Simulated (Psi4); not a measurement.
**GeH2F2 (SMILES [F][GeH2][F]) at r2SCAN/cc-pVDZ**

Aim: the vertical singlet–triplet gap of GeH2F2 at r2SCAN/cc-pVDZ, from 2 runs. 

Program for the calculation: Psi4 1.11.

2 further runs of the same task are left out: 2 set aside as unsound or not needed.

### Step 1. Starting point

GeH2F2 has 5 atoms, charge 0, and is taken as a singlet. As SMILES, `[F][GeH2][F]`. The shape is that of a PBE0-D4/def2-TZVP optimisation.

Bond lengths: F1–Ge2 1.724 Å, Ge2–F3 1.724 Å, Ge2–H4 1.527 Å, Ge2–H5 1.527 Å. Angles: F1–Ge2–F3 105.0°, F1–Ge2–H4 107.9°, F1–Ge2–H5 107.9°, F3–Ge2–H4 107.9°, F3–Ge2–H5 107.9°, H4–Ge2–H5 119.3°.

### Step 2. Energy and gradient at r2SCAN/cc-pVDZ

The input, job.inp:

```
memory 1600 mb

molecule geom {
  0 1
  F
  Ge 1 R2
  F 2 R3 1 A3
  H 2 R4 3 A4 1 D4
  H 2 R5 4 A5 1 D5

  R2 = 1.724436
  R3 = 1.724399
  A3 = 104.9681
  R4 = 1.527284
  A4 = 107.91501
  D4 = 114.89937
  R5 = 1.527356
  A5 = 119.3225
  D5 = 123.52917
  symmetry c1
  no_reorient
  no_com
}

set basis cc-pVDZ
set puream true
set e_convergence 1e-09
set d_convergence 1e-08
set scf_type pk
set dft_radial_points 99
set dft_spherical_points 590

E, wfn = gradient("r2scan", return_wfn=True)
oeprop(wfn, "LOWDIN_CHARGES", "WIBERG_LOWDIN_INDICES", "DIPOLE", title="R2SCAN")
```

Run with:

```bash
$ psi4 -i job.inp -o job.out -n 1
```

job.out:

```text
Psi4 1.11 release

gradient() will perform analytic gradient computation.

   => Loading Basis Set <=

    Name: CC-PVDZ
    Role: ORBITAL
    Keyword: BASIS

         ---------------------------------------------------------
                                   SCF
                              RKS Reference
                        1 Threads,   1525 MiB Core
         ---------------------------------------------------------

  ==> Geometry <==

    Molecular point group: c1
    Full point group: C1

    Geometry (in Angstrom), charge = 0, multiplicity = 1:

       Center              X                  Y                   Z               Mass
    ------------   -----------------  -----------------  -----------------  -----------------
         F           -0.000000138535     0.266960849360    -1.519465122370    18.998403162730
         GE          -0.000000138535     0.266960849360     0.204970877630    73.921177761000
         F           -0.000000138535    -1.398928907463     0.650350748430    18.998403162730
         H           -1.318152145860     0.878850837147     0.674717985218     1.007825032230
         H            1.318167530025     0.878919686237     0.674818438298     1.007825032230

  Running in c1 symmetry.

  Rotational constants: A =      0.50026  B =      0.22601  C =      0.16644 [cm^-1]
  Rotational constants: A =  14997.29534  B =   6775.64744  C =   4989.86971 [MHz]
  Nuclear repulsion =  222.041302177414025

  Charge       = 0
  Multiplicity = 1
  Electrons    = 52
  Nalpha       = 26
  Nbeta        = 26

  ==> Algorithm <==

  SCF Algorithm Type is PK.
  DIIS enabled.
  MOM disabled.
  Fractional occupation disabled.
  Guess Type is SAD.
  Energy threshold   = 1.00e-09
  Density threshold  = 1.00e-08
  Integral threshold = 1.00e-12

  ==> Primary Basis <==

  Basis Set: CC-PVDZ
    Blend: CC-PVDZ
    Number of shells: 29
    Number of basis functions: 65
    Number of Cartesian functions: 69
    Spherical Harmonics?: true
    Max angular momentum: 2

  ==> DFT Potential <==

   => LibXC <=

    Version 7.1.2

   => Composite Functional: R2SCAN <=

    r2SCAN Meta-GGA XC Functional  (0.1021/acs.jpclett.0c02405)

    Deriv               =              1
    GGA                 =           TRUE
    Meta                =           TRUE

    Exchange Hybrid     =          FALSE
    MP2 Hybrid          =          FALSE

   => Exchange Functionals <=

    1.0000   XC_MGGA_X_R2SCAN

   => Correlation Functionals <=

    1.0000   XC_MGGA_C_R2SCAN

   => LibXC Density Thresholds  <==

    XC_MGGA_C_R2SCAN:  1.00E-15
    XC_MGGA_X_R2SCAN:  1.00E-11

   => Molecular Quadrature <=

    Radial Scheme          =       TREUTLER
    Pruning Scheme         =           NONE
    Nuclear Scheme         =       TREUTLER

    Blocking Scheme        =         OCTREE
    BS radius alpha        =              1
    Pruning alpha          =              1
    Radial Points          =             99
    Spherical Points       =            590
    Total Points           =         279668
    Total Blocks           =           2092
    Max Points             =            256
    Max Functions          =             65
    Weights Tolerance      =       1.00E-15

  ==> Integral Setup <==

  Using in-core PK algorithm.
   Calculation information:
      Number of atoms:                   5
      Number of AO shells:              29
      Number of primitives:            144
      Number of atomic orbitals:        69
      Number of basis functions:        65

      Integral cutoff                 1.00e-12
      Number of threads:                 1

  Performing in-core PK
  Using 4603170 doubles for integral storage.
  We computed 93427 shell quartets total.
  Whereas there are 94830 unique shell quartets.

  ==> DiskJK: Disk-Based J/K Matrices <==

    J tasked:                  Yes
    K tasked:                   No
    wK tasked:                  No
    Memory [MiB]:              136
    Schwarz Cutoff:          1E-12

  Cached 50.0% of DFT collocation blocks in 0.543 [GiB].

  Minimum eigenvalue in the overlap matrix is 2.7067885587E-02.
  Reciprocal condition number of the overlap matrix is 8.0390331290E-03.
    Using symmetric orthogonalization.

  ==> Pre-Iterations <==

  SCF Guess: Superposition of Atomic Densities via on-the-fly atomic UHF (no occupation information).

   -------------------------
    Irrep   Nso     Nmo
   -------------------------
     A         65      65
   -------------------------
    Total      65      65
   -------------------------

  ==> Iterations <==

                        Total Energy        Delta E     RMS |[F,P]|

   @RKS iter SAD: -2274.32259053907819   -2.27432e+03   0.00000e+00
   @RKS iter   1: -2277.28122121363958   -2.95863e+00   1.66960e-02 ADIIS/DIIS
   @RKS iter   2: -2277.43272508500831   -1.51504e-01   1.68662e-02 ADIIS/DIIS
   @RKS iter   3: -2277.82502734619629   -3.92302e-01   1.78506e-03 ADIIS/DIIS
   @RKS iter   4: -2277.82470489006437    3.22456e-04   1.77016e-03 ADIIS/DIIS
   @RKS iter   5: -2277.82924673980051   -4.54185e-03   9.55658e-05 DIIS
   @RKS iter   6: -2277.82926214945837   -1.54097e-05   6.92024e-06 DIIS
   @RKS iter   7: -2277.82926224558378   -9.61254e-08   1.05737e-06 DIIS
   @RKS iter   8: -2277.82926224847370   -2.88992e-09   2.56118e-07 DIIS
   @RKS iter   9: -2277.82926224859784   -1.24146e-10   9.67129e-08 DIIS
   @RKS iter  10: -2277.82926224861239   -1.45519e-11   1.81054e-08 DIIS
   @RKS iter  11: -2277.82926224861194    4.54747e-13   9.22169e-10 DIIS
  Energy and wave function converged.

  ==> Post-Iterations <==

   Electrons on quadrature grid:
      Ntotal   =   51.9999951030 ; deviation = -4.897e-06

    Orbital Energies [Eh]
    ---------------------

    Doubly Occupied:

       1A   -398.260382     2A    -49.696237     3A    -44.187432
       4A    -44.187121     5A    -44.186290     6A    -24.484210
       7A    -24.484199     8A     -6.246782     9A     -4.399909
      10A     -4.397764    11A     -4.393812    12A     -1.227812
      13A     -1.216067    14A     -1.203629    15A     -1.203298
      16A     -1.202611    17A     -1.117802    18A     -1.093140
      19A     -0.549711    20A     -0.416865    21A     -0.409995
      22A     -0.409387    23A     -0.356441    24A     -0.354446
      25A     -0.349797    26A     -0.317910

    Virtual:

      27A     -0.005640    28A     -0.002542    29A      0.015625
      30A      0.105939    31A      0.243423    32A      0.246395
      33A      0.321563    34A      0.332787    35A      0.368334
      36A      0.422431    37A      0.454353    38A      0.471774
      39A      0.630727    40A      0.764697    41A      0.783685
      42A      1.163914    43A      1.183002    44A      1.204156
      45A      1.251315    46A      1.287236    47A      1.310168
      48A      1.378202    49A      1.448424    50A      1.546811
      51A      1.558991    52A      1.808245    53A      1.943224
      54A      2.148562    55A      2.225782    56A      3.547693
      57A      3.565439    58A      3.571709    59A      3.572065
      60A      3.581648    61A      3.621456    62A      3.636406
      63A      3.676922    64A      3.760077    65A      3.780110

    Final Occupation by Irrep:
              A
    DOCC [    26 ]
    NA   [    26 ]
    NB   [    26 ]

  @RKS Final Energy: -2277.82926224861194

   => Energetics <=

    Nuclear Repulsion Energy =            222.0413021774140248
    One-Electron Energy =               -3616.2273292346708331
    Two-Electron Energy =                1217.0474112511449221
    DFT Exchange-Correlation Energy =    -100.6906464424998262
    Empirical Dispersion Energy =           0.0000000000000000
    VV10 Nonlocal Energy =                  0.0000000000000000
    Total Energy =                      -2277.8292622486119399

Computation Completed

Properties will be evaluated at   0.000000,   0.000000,   0.000000 [a0]

Properties computed using the SCF density matrix

 Multipole Moments:

 ------------------------------------------------------------------------------------
     Multipole            Electronic (a.u.)      Nuclear  (a.u.)        Total (a.u.)
 ------------------------------------------------------------------------------------

 L = 1.  Multiply by 2.5417464519 to convert [e a0] to [Debye]
 Dipole X            :         -0.0000219            0.0000160           -0.0000059
 Dipole Y            :          0.5617556            0.2131709            0.7749265
 Dipole Z            :          0.4314360            0.1636033            0.5950393
 Magnitude           :                                                    0.9770276

 ------------------------------------------------------------------------------------

	total time  =         18 seconds =       0.30 minutes

         ------------------------------------------------------------
                                   SCF GRAD
         ------------------------------------------------------------

  ==> Geometry <==

    Molecular point group: c1
    Full point group: C1

    Geometry (in Angstrom), charge = 0, multiplicity = 1:

       Center              X                  Y                   Z               Mass
    ------------   -----------------  -----------------  -----------------  -----------------
         F           -0.000000138535     0.266960849360    -1.519465122370    18.998403162730
         GE          -0.000000138535     0.266960849360     0.204970877630    73.921177761000
         F           -0.000000138535    -1.398928907463     0.650350748430    18.998403162730
         H           -1.318152145860     0.878850837147     0.674717985218     1.007825032230
         H            1.318167530025     0.878919686237     0.674818438298     1.007825032230

  Nuclear repulsion =  222.041302177414025

  ==> Basis Set <==

  Basis Set: CC-PVDZ
    Blend: CC-PVDZ
    Number of shells: 29
    Number of basis functions: 65
    Number of Cartesian functions: 69
    Spherical Harmonics?: true
    Max angular momentum: 2

  ==> DirectJKGrad: Integral-Direct SCF Gradients <==

    Gradient:                    1
    J tasked:                  Yes
    K tasked:                   No
    wK tasked:                  No
    Integrals threads:           1
    Schwarz Cutoff:          1E-12

  ==> DFT Potential <==

   => LibXC <=

    Version 7.1.2

   => Composite Functional: R2SCAN <=

    r2SCAN Meta-GGA XC Functional  (0.1021/acs.jpclett.0c02405)

    Deriv               =              1
    GGA                 =           TRUE
    Meta                =           TRUE

    Exchange Hybrid     =          FALSE
    MP2 Hybrid          =          FALSE

   => Exchange Functionals <=

    1.0000   XC_MGGA_X_R2SCAN

   => Correlation Functionals <=

    1.0000   XC_MGGA_C_R2SCAN

   => LibXC Density Thresholds  <==

    XC_MGGA_C_R2SCAN:  1.00E-15
    XC_MGGA_X_R2SCAN:  1.00E-11

   => Molecular Quadrature <=

    Radial Scheme          =       TREUTLER
    Pruning Scheme         =           NONE
    Nuclear Scheme         =       TREUTLER

    Blocking Scheme        =         OCTREE
    BS radius alpha        =              1
    Pruning alpha          =              1
    Radial Points          =             99
    Spherical Points       =            590
    Total Points           =         279668
    Total Blocks           =           2092
    Max Points             =            256
    Max Functions          =             65
    Weights Tolerance      =       1.00E-15

  -Total Gradient:
     Atom            X                  Y                   Z
    ------   -----------------  -----------------  -----------------
       1       -0.000002040036    -0.000214417022     0.013939704430
       2       -0.000017516298    -0.012512674817    -0.009583012709
       3       -0.000001012240     0.013433124793    -0.003813936418
       4        0.000602228840    -0.000330712458    -0.000255074471
       5       -0.000581542870    -0.000319791558    -0.000245340304

	total time  =         16 seconds =       0.27 minutes

Properties will be evaluated at   0.000000,   0.000000,   0.000000 [a0]

Properties computed using the R2SCAN density matrix

 Multipole Moments:

 ------------------------------------------------------------------------------------
     Multipole            Electronic (a.u.)      Nuclear  (a.u.)        Total (a.u.)
 ------------------------------------------------------------------------------------

 L = 1.  Multiply by 2.5417464519 to convert [e a0] to [Debye]
 Dipole X            :         -0.0000219            0.0000160           -0.0000059
 Dipole Y            :          0.5617556            0.2131709            0.7749265
 Dipole Z            :          0.4314360            0.1636033            0.5950393
 Magnitude           :                                                    0.9770276

 ------------------------------------------------------------------------------------
  Lowdin Charges: (a.u.)
   Center  Symbol    Alpha    Beta     Spin     Total
       1     F     4.59331  4.59331  0.00000 -0.18661
       2    GE    15.75612 15.75612  0.00000  0.48776
       3     F     4.59330  4.59330  0.00000 -0.18659
       4     H     0.52864  0.52864  0.00000 -0.05728
       5     H     0.52864  0.52864  0.00000 -0.05727

  Total alpha = 26.00000, Total beta = 26.00000, Total charge =  0.00000

  Wiberg Bond Indices using Orthogonal Lowdin Orbitals:

  Irrep: 1 Size: 5 x 5

                 1                   2                   3                   4                   5

    1     0.00000000000000     1.34200985830061     0.03588945436276     0.02522059271786     0.02522199335230
    2     1.34200985830061     0.00000000000000     1.34205419619418     0.98388240669616     0.98386356196888
    3     0.03588945436276     1.34205419619418     0.00000000000000     0.02522076582534     0.02522242252114
    4     0.02522059271786     0.98388240669616     0.02522076582534     0.00000000000000     0.02573359581774
    5     0.02522199335230     0.98386356196888     0.02522242252114     0.02573359581774     0.00000000000000

  Atomic Valences:

 #  #
 Irrep: 1
      1:    1.428341898733529
      2:    4.651810023159832
      3:    1.428386838903430
      4:    1.060057361057105
      5:    1.060041573660068

    Psi4 run time: 0:00:34.52
```

Wall time 36 s (1 thread of Intel Xeon Platinum 8559C (Emerald Rapids), shared host); peak memory 1 GiB.

(Part 1 of 2 ends here.)
